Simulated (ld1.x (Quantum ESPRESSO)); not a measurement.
**Beryllium: generating and testing a PAW potential**

Task: generate the file, and judge it by its errors in other configurations, its logarithmic derivatives, its ghosts and its cutoff.

Program: ld1.x (Quantum ESPRESSO) 7.5. Reference atom: PBEsol, scalar-relativistic, spherical and spin-unpolarised. All values are calculated.

**1. Starting point**

Typed settings, in words:

- element: beryllium (Be, Z = 4)
- type: PAW
- frozen core: [He]
- valence charge: 2
- reference configuration: 2s2 2p0
- partial waves: 2s (bound): rcut 1.85, rcutus 2.50 bohr; 2s channel at 0.6 Ry: rcut 1.85, rcutus 2.50 bohr; 2p (bound, empty): rcut 3.65, rcutus 4.00 bohr; 2p channel at 0.75 Ry: rcut 3.65, rcutus 4.00 bohr; 3d channel at 0.05 Ry: rcut 3.70, rcutus 4.35 bohr; 3d channel at 2 Ry: rcut 3.70, rcutus 4.35 bohr
- local potential: all-electron potential smoothed inside 2.20 bohr (lloc = -1)
- core correction: a·sin(br)/r model core inside 2.10 bohr
- augmentation charge: PSQ, inside the norm-conserving radii

The outer shells as boxes (Hund's rule for the drawing; the calculation is spin-unpolarised):

```
[He] core
2s [↑↓]
2p [  ][  ][  ]
```

The nodes and maxima of the atom's own shells, from an earlier all-electron run, set the scale for the radii.

All-electron outer shells of the reference configuration (PBEsol, scalar-relativistic, ld1.x):

```tsv
shell	level (eV)	outermost node (bohr)	outermost maximum (bohr)
1s	-105.45	–	0.27
2s	-5.54	0.60	2.04
2p	-1.97	–	2.31
```

**2. Generation**

File Be.in:

```
 &input
   title='Be', zed=4., rel=1, dft='PBESOL', iswitch=3,
   config='[He] 2s2 2p0 3d-2',
   nld=3, rlderiv=4.70, eminld=-2.0, emaxld=5.0, deld=0.02
 /
 &inputp
   pseudotype=3, lpaw=.true., tm=.true., lloc=-1, rcloc=2.20,
   nlcc=.true., rcore=2.10,
   which_augfun='PSQ', rmatch_augfun_nc=.true.,
   file_pseudopw='Be.UPF', file_wfcaegen='ae.wfc', file_wfcncgen='nc.wfc', file_beta='beta', file_chi='chi', file_wfcusgen='us.wfc'
 /
6
2S  1  0   2.00   0.00  1.85  2.50  0.0
2S  1  0   0.00   0.60  1.85  2.50  0.0
2P  2  1   0.00   0.00  3.65  4.00  0.0
2P  2  1   0.00   0.75  3.65  4.00  0.0
3D  3  2  -2.00   0.05  3.70  4.35  0.0
3D  3  2  -2.00   2.00  3.70  4.35  0.0
 &test
   configts(1)='2s2 2p0'
 /
```

On the command line:

```bash
$ ld1.x < Be.in > Be.out
```

Output in Be.out (without the banner and most projector matrices):

```text
     Program LD1 v.7.5
     --------------------------- All-electron run ----------------------------

     Be
     scalar relativistic calculation

     atomic number is  4.00
     dft =PBESOL   lsd =0 sic =0 latt =0  beta=0.20 tr2=1.0E-14
     Exchange-correlation= PBESOL
                           (   1   4  10   8   0   0   0)
     mesh =1041 r(mesh) = 100.85720 a.u. xmin = -7.00 dx = 0.01250
     1 Ry =  13.60569312 eV, c = 137.03599908

     n l     nl                  e(Ry)          e(Ha)          e(eV)
     1 0     1S 1( 2.00)        -7.7507        -3.8754      -105.4541
     2 0     2S 1( 2.00)        -0.4074        -0.2037        -5.5432
     2 1     2P 1( 0.00)        -0.1447        -0.0723        -1.9683

     final scf error:  1.3E-15 reached in  21 iterations

     Etot =     -29.070470 Ry,     -14.535235 Ha,    -395.523897 eV

     Ekin =      28.910303 Ry,      14.455152 Ha,     393.344715 eV
     Encl =     -67.039560 Ry,     -33.519780 Ha,    -912.119683 eV
     Eh   =      14.283620 Ry,       7.141810 Ha,     194.338551 eV
     Exc  =      -5.224833 Ry,      -2.612417 Ha,     -71.087479 eV

     normalization and overlap integrals

     s(1S/1S) =  1.000000  <r> =   0.4221  <r2> =    0.2430  r(max) =   0.2661
     s(2S/2S) =  1.000000  <r> =   2.6150  <r2> =    8.2082  r(max) =   2.0415
     s(2P/2P) =  1.000000  <r> =   3.2244  <r2> =   13.2688  r(max) =   2.3134

     ------------------------ End of All-electron run ------------------------

     --------------------- Generating PAW atomic setup --------------------

      Generating local potential from pseudized AE potential:
      Matching radius rcloc =   2.2000

      Local pseudo, rcloc= 2.201 Estimated cut-off energy=     4.85 Ry

      Computing core charge for nlcc:

       r > 2.12 : true rho core
       r < 2.12 : rho core = a sin(br)/r    a=   0.00  b=   1.36

      Integrated core pseudo-charge :   0.00
      Wfc-us  2S rcutus= 2.494  Estimated cut-off energy=     7.45 Ry
      Wfc-us  2S rcutus= 2.494  Estimated cut-off energy=    11.13 Ry
      Wfc-us  2P rcutus= 4.010  Estimated cut-off energy=     4.92 Ry
      Wfc-us  2P rcutus= 4.010  Estimated cut-off energy=    10.50 Ry
      Wfc-us  3D rcutus= 4.322  Estimated cut-off energy=     5.53 Ry
      Wfc-us  3D rcutus= 4.322  Estimated cut-off energy=     5.74 Ry

     Required augmentation: PSQ   radius:    4.350000

     Q pseudized with Bessel functions
     Expected ecutrho=     102.6888 due to l1=  0   l2=  2

     Estimated PAW energy =   -6.335352 Ryd

     The PAW screened D coefficients
     0.37932     0.33408     0.00000     0.00000     0.00000     0.00000
     0.33408     0.30091     0.00000     0.00000     0.00000     0.00000
     0.00000     0.00000    -0.08241     0.02617     0.00000     0.00000
     0.00000     0.00000     0.02617    -0.42977     0.00000     0.00000
     0.00000     0.00000     0.00000     0.00000    -0.00066    -0.00122
     0.00000     0.00000     0.00000     0.00000    -0.00122     0.21594

     The PAW descreened D coefficients (US)
     0.17754     0.14102     0.00000     0.00000     0.00000     0.00000
     0.14102     0.11375     0.00000     0.00000     0.00000     0.00000
     0.00000     0.00000     0.23314    -0.04532     0.00000     0.00000
     0.00000     0.00000    -0.04532    -1.10701     0.00000     0.00000
     0.00000     0.00000     0.00000     0.00000     0.00481     0.01615
     0.00000     0.00000     0.00000     0.00000     0.01615     0.41592

     ------------------- End of pseudopotential generation -------------------

     [... the all-electron block is printed once more ...]


     Computing logarithmic derivative in   4.68786
     Message from routine run_pseudo:
     Warning: convergence not achieved
     Computing logarithmic derivative in   4.68786
     Computing the partial wave expansion
     R is outside the sphere for l=    0 j= 0.00
     R is outside the sphere for l=    0 j= 0.00
     R is outside the sphere for l=    1 j= 0.00
     R is outside the sphere for l=    1 j= 0.00
     R is outside the sphere for l=    2 j= 0.00
     R is outside the sphere for l=    2 j= 0.00

     ---------------------- Testing the pseudopotential ----------------------

     Be
     scalar relativistic calculation

     atomic number is  4.00   valence charge is  2.00
     dft = SLA  PW   PSX  PSC   lsd =0 sic =0 latt =0  beta=0.20 tr2=1.0E-14
     mesh =1041 r(mesh) = 100.85720 xmin = -7.00 dx = 0.01250

     n l     nl             e AE (Ry)        e PS (Ry)    De AE-PS (Ry)
     1 0     2S   1( 2.00)       -0.40742       -0.40742        0.00000
     2 1     2P   1( 0.00)       -0.14467       -0.14467        0.00000

     eps = 4.8E-13  iter =201

     Etot =     -29.070470 Ry,     -14.535235 Ha,    -395.523897 eV
     Etotps =    -6.335353 Ry,      -3.167677 Ha,     -86.196872 eV

     Ekin =       2.223710 Ry,       1.111855 Ha,      30.255119 eV
     Encl =      -4.724663 Ry,      -2.362331 Ha,     -64.282311 eV
     Ehrt =       1.390432 Ry,       0.695216 Ha,      18.917795 eV
     Ecxc =      -5.224833 Ry,      -2.612417 Ha,     -71.087476 eV
     (Ecc =      -0.000380 Ry,      -0.000190 Ha,      -0.005174 eV)

     ---------------------- End of pseudopotential test ----------------------
```

Wall time 2.8 s (1 thread of Neoverse-V2, shared host). This counts the later configuration tests of the new file too.

All-electron and pseudo partial waves u(r) = r·R(r), from the program's wave files:

| r (bohr) | 2s AE | 2s PS |
| --- | --- | --- |
| 0.217 | -0.2512 | 0.1251 |
| 0.435 | -0.1409 | 0.2449 |
| 0.652 | 0.0503 | 0.3529 |
| 0.870 | 0.2339 | 0.4461 |
| 1.088 | 0.3830 | 0.5212 |
| 1.305 | 0.4943 | 0.5770 |
| 1.522 | 0.5697 | 0.6144 |
| 1.740 | 0.6141 | 0.6348 |
| 1.957 | 0.6331 | 0.6405 |
| 2.175 | 0.6324 | 0.6339 |
| 2.392 | 0.6170 | 0.6170 |
| 2.610 | 0.5911 | 0.5911 |
| 2.827 | 0.5584 | 0.5584 |
| 3.045 | 0.5211 | 0.5211 |
| 3.262 | 0.4818 | 0.4818 |
| 3.480 | 0.4417 | 0.4417 |
| 3.697 | 0.4024 | 0.4024 |
| 3.915 | 0.3644 | 0.3644 |
| 4.132 | 0.3286 | 0.3286 |
| 4.350 | 0.2950 | 0.2950 |
| 4.567 | 0.2642 | 0.2642 |
| 4.785 | 0.2358 | 0.2358 |
| 5.002 | 0.2102 | 0.2102 |
| 5.220 | 0.1868 | 0.1868 |
| 5.437 | 0.1659 | 0.1659 |
| 5.655 | 0.1470 | 0.1470 |

**3. Transferability test**

File Be.test.in:

```
 &input
   title='Be', zed=4., rel=1, dft='PBESOL', iswitch=2,
   config='[He] 2s2 2p0 3d-2'
 /
 &test
   file_pseudo='Be.UPF', nconf=6,
   configts(1)='2s2 2p0',
   configts(2)='2s1 2p0',
   configts(3)='2s1.5 2p0',
   configts(4)='2s1 2p1',
   configts(5)='2s0 2p1',
   configts(6)='2s0 2p2'
 /
```

On the command line:

```bash
$ ld1.x < Be.test.in > Be.test.out
```

Be.test.out, the pseudopotential blocks, each with the warnings that came before it:

```text
     Warning: convergence not achieved
     ---------------------- Testing the pseudopotential ----------------------

     Be
     scalar relativistic calculation

     atomic number is  4.00   valence charge is  2.00
     dft =SLA  PW   PSX  PSC   lsd =0 sic =0 latt =0  beta=0.20 tr2=1.0E-14
     mesh =1041 r(mesh) = 100.85720 xmin = -7.00 dx = 0.01250

     n l     nl             e AE (Ry)        e PS (Ry)    De AE-PS (Ry)
     1 0     2S   1( 2.00)       -0.40742       -0.40742        0.00000
     2 1     2P   1( 0.00)       -0.14467       -0.14467        0.00000

     eps = 1.3E-12  iter =201

     Etot =     -29.070470 Ry,     -14.535235 Ha,    -395.523897 eV
     Etotps =    -6.335353 Ry,      -3.167677 Ha,     -86.196872 eV

     Ekin =       2.223710 Ry,       1.111855 Ha,      30.255119 eV
     Encl =      -4.724663 Ry,      -2.362331 Ha,     -64.282311 eV
     Ehrt =       1.390432 Ry,       0.695216 Ha,      18.917795 eV
     Ecxc =      -5.224833 Ry,      -2.612417 Ha,     -71.087476 eV
     (Ecc =      -0.000380 Ry,      -0.000190 Ha,      -0.005174 eV)

     ---------------------- End of pseudopotential test ----------------------

     Warning: convergence not achieved
     ---------------------- Testing the pseudopotential ----------------------

     Be
     [...]
     n l     nl             e AE (Ry)        e PS (Ry)    De AE-PS (Ry)
     1 0     2S   1( 1.00)       -0.99787       -0.99829        0.00042
     2 1     2P   1( 0.00)       -0.70944       -0.72931        0.01986  !

     eps = 1.3E-12  iter =201

     Etot =     -28.375343 Ry,     -14.187671 Ha,    -386.066204 eV
     Etotps =    -5.640084 Ry,      -2.820042 Ha,     -76.737248 eV
     dEtot_ae =       0.695128 Ry
     dEtot_ps =       0.695270 Ry,   Delta E=      -0.000142 Ry

     [...]
     ---------------------- End of pseudopotential test ----------------------

     Warning: convergence not achieved
     ---------------------- Testing the pseudopotential ----------------------

     Be
     [...]
     n l     nl             e AE (Ry)        e PS (Ry)    De AE-PS (Ry)
     1 0     2S   1( 1.50)       -0.69132       -0.69142        0.00010
     2 1     2P   1( 0.00)       -0.41076       -0.41658        0.00582  !

     eps = 5.4E-12  iter =201

     Etot =     -28.796960 Ry,     -14.398480 Ha,    -391.802605 eV
     Etotps =    -6.061822 Ry,      -3.030911 Ha,     -82.475291 eV
     dEtot_ae =       0.273510 Ry
     dEtot_ps =       0.273531 Ry,   Delta E=      -0.000021 Ry

     [...]
     ---------------------- End of pseudopotential test ----------------------

     ---------------------- Testing the pseudopotential ----------------------

     Be
     [...]
     n l     nl             e AE (Ry)        e PS (Ry)    De AE-PS (Ry)
     1 0     2S   1( 1.00)       -0.44872       -0.44543       -0.00329
     2 1     2P   1( 1.00)       -0.18343       -0.18049       -0.00294

     eps = 5.9E-15  iter = 16

     Etot =     -28.806316 Ry,     -14.403158 Ha,    -391.929901 eV
     Etotps =    -6.071437 Ry,      -3.035719 Ha,     -82.606114 eV
     dEtot_ae =       0.264154 Ry
     dEtot_ps =       0.263916 Ry,   Delta E=       0.000238 Ry

     [...]
     ---------------------- End of pseudopotential test ----------------------

     Warning: n=2, l=1 expected 0 nodes, found 1
     ---------------------- Testing the pseudopotential ----------------------

     Be
     [...]
     n l     nl             e AE (Ry)        e PS (Ry)    De AE-PS (Ry)
     1 0     2S   1( 0.00)       -1.00310       -0.98627       -0.01683  !
     2 1     2P   1( 1.00)       -0.71740       -0.70910       -0.00831  !

     eps = 1.0E-14  iter = 14

     Etot =     -28.088202 Ry,     -14.044101 Ha,    -382.159458 eV
     Etotps =    -5.366188 Ry,      -2.683094 Ha,     -73.010707 eV
     dEtot_ae =       0.982268 Ry
     dEtot_ps =       0.969165 Ry,   Delta E=       0.013103 Ry

     [...]
     ---------------------- End of pseudopotential test ----------------------

     ---------------------- Testing the pseudopotential ----------------------

     Be
     [...]
     n l     nl             e AE (Ry)        e PS (Ry)    De AE-PS (Ry)
     1 0     2S   1( 0.00)       -0.48015       -0.47244       -0.00770  !
     2 1     2P   1( 2.00)       -0.21388       -0.20680       -0.00708  !

     eps = 7.8E-15  iter = 14

     Etot =     -28.540426 Ry,     -14.270213 Ha,    -388.312281 eV
     Etotps =    -5.806062 Ry,      -2.903031 Ha,     -78.995504 eV
     dEtot_ae =       0.530044 Ry
     dEtot_ps =       0.529291 Ry,   Delta E=       0.000753 Ry

     [...]
     ---------------------- End of pseudopotential test ----------------------
```

Excitation and ionisation energies from 2s2 2p0, with the error of the potential. A star marks tests that logged a warning.

| valence configuration | charge | ΔE all-electron (eV) | error AE − PS (meV) |
| --- | --- | --- | --- |
| 2s1 2p0 * | +1 | 9.458 | -1.9 |
| 2s1.5 2p0 * | +0.5 | 3.721 | -0.3 |
| 2s1 2p1 | 0 | 3.594 | +3.2 |
| 2s0 2p1 * | +1 | 13.364 | +178 |
| 2s0 2p2 | 0 | 7.212 | +10 |

**4. Does it scatter like the atom?**

Taken from the files of the generation run. The phase is arctan(r·u′/u) with u = r·R, unwrapped, with energies in Ry. A pole is an energy at which the radial function vanishes at the test radius. The pseudo phase is shifted by a multiple of π to meet the all-electron one at the reference energy. Levels narrower than the energy grid can be missing from the poles. Left out: p, where the overlap operator is not positive , so their phases aren't trusted. The last column is the largest difference on the grid between −1 and +1 Ry.

| channel | radius (bohr) | reference (Ry) | poles AE | poles PS | window around the reference with phases within 0.05 rad (Ry) | largest difference near zero (rad) |
| --- | --- | --- | --- | --- | --- | --- |
| s | 4.69 | -0.41 | -0.32, 1.36, 4.07 | -0.32, 1.36, 3.93 | below 2.4 | 0.000 |
| d | 4.69 | 0.05 | 0.92, 2.90 | 0.95, 2.25, 3.23 | below 2.2 | 0.033 |

Phases (rad) along the scan:

| E (Ry) | d AE | d PS | s AE | s PS |
| --- | --- | --- | --- | --- |
| -2.00 | 1.425 | 1.426 | 1.411 | 1.411 |
| -1.52 | 1.405 | 1.406 | 1.383 | 1.383 |
| -1.04 | 1.374 | 1.375 | 1.328 | 1.328 |
| -0.56 | 1.317 | 1.318 | 1.004 | 1.004 |
| -0.08 | 1.152 | 1.153 | -1.824 | -1.824 |
| 0.40 | -0.630 | -0.597 | -2.836 | -2.836 |
| 0.88 | -1.553 | -1.537 | -4.521 | -4.522 |
| 1.36 | -1.789 | -1.769 | -4.713 | -4.713 |
| 1.84 | -3.657 | -3.645 | -4.827 | -4.829 |
| 2.32 | -4.574 | -7.680 | -5.102 | -5.120 |
| 2.80 | -4.696 | -7.807 | -7.388 | -7.438 |
| 3.28 | -4.773 | -7.858 | -7.735 | -7.749 |
| 3.76 | -4.896 | -7.894 | -7.820 | -7.833 |
| 4.24 | -6.139 | -7.928 | -7.870 | -7.891 |
| 4.72 | -7.667 | -7.968 | -7.921 | -7.976 |

**5. Cutoff and ghost test in a Bessel basis**

A separate test, outside the generator: the pseudo-atom's Hamiltonian at the reference potential is diagonalised in spherical Bessel functions j_l(qr) that vanish at 20 bohr, with q² up to the cutoff.

No cutoffs are read. The overlap operator is not positive in p (lowest eigenvalue -1.403), so the test is not defined there. The ghost test is not conclusive.

**6. Outcome**

| quantity | value |
| --- | --- |
| cutoffs | not determined |
| bound ghosts | not determined |
| largest test error (AE − PS) | +178 meV, for 2s0 2p1 (one of 4 tests with a warning) |
| largest phase difference near zero energy, channels read | 0.033 rad |
| lowest eigenvalue of the overlap (Bessel basis) | -1.403 (p) |
| density cutoff estimated by the generator | 103 Ry |

**Reading.** The overlap operator is not positive definite in p, so a plane-wave run would break down once the basis is large enough. By total energies transferability is poor: the largest error is 178 meV on 13.4 eV, for 2s0 2p1. No cutoffs are read. Ghosts could not be judged. Of the channels read, d scatters worst near zero energy, by up to 0.03 rad. These are tests on the free atom; a crystal test is still owed.
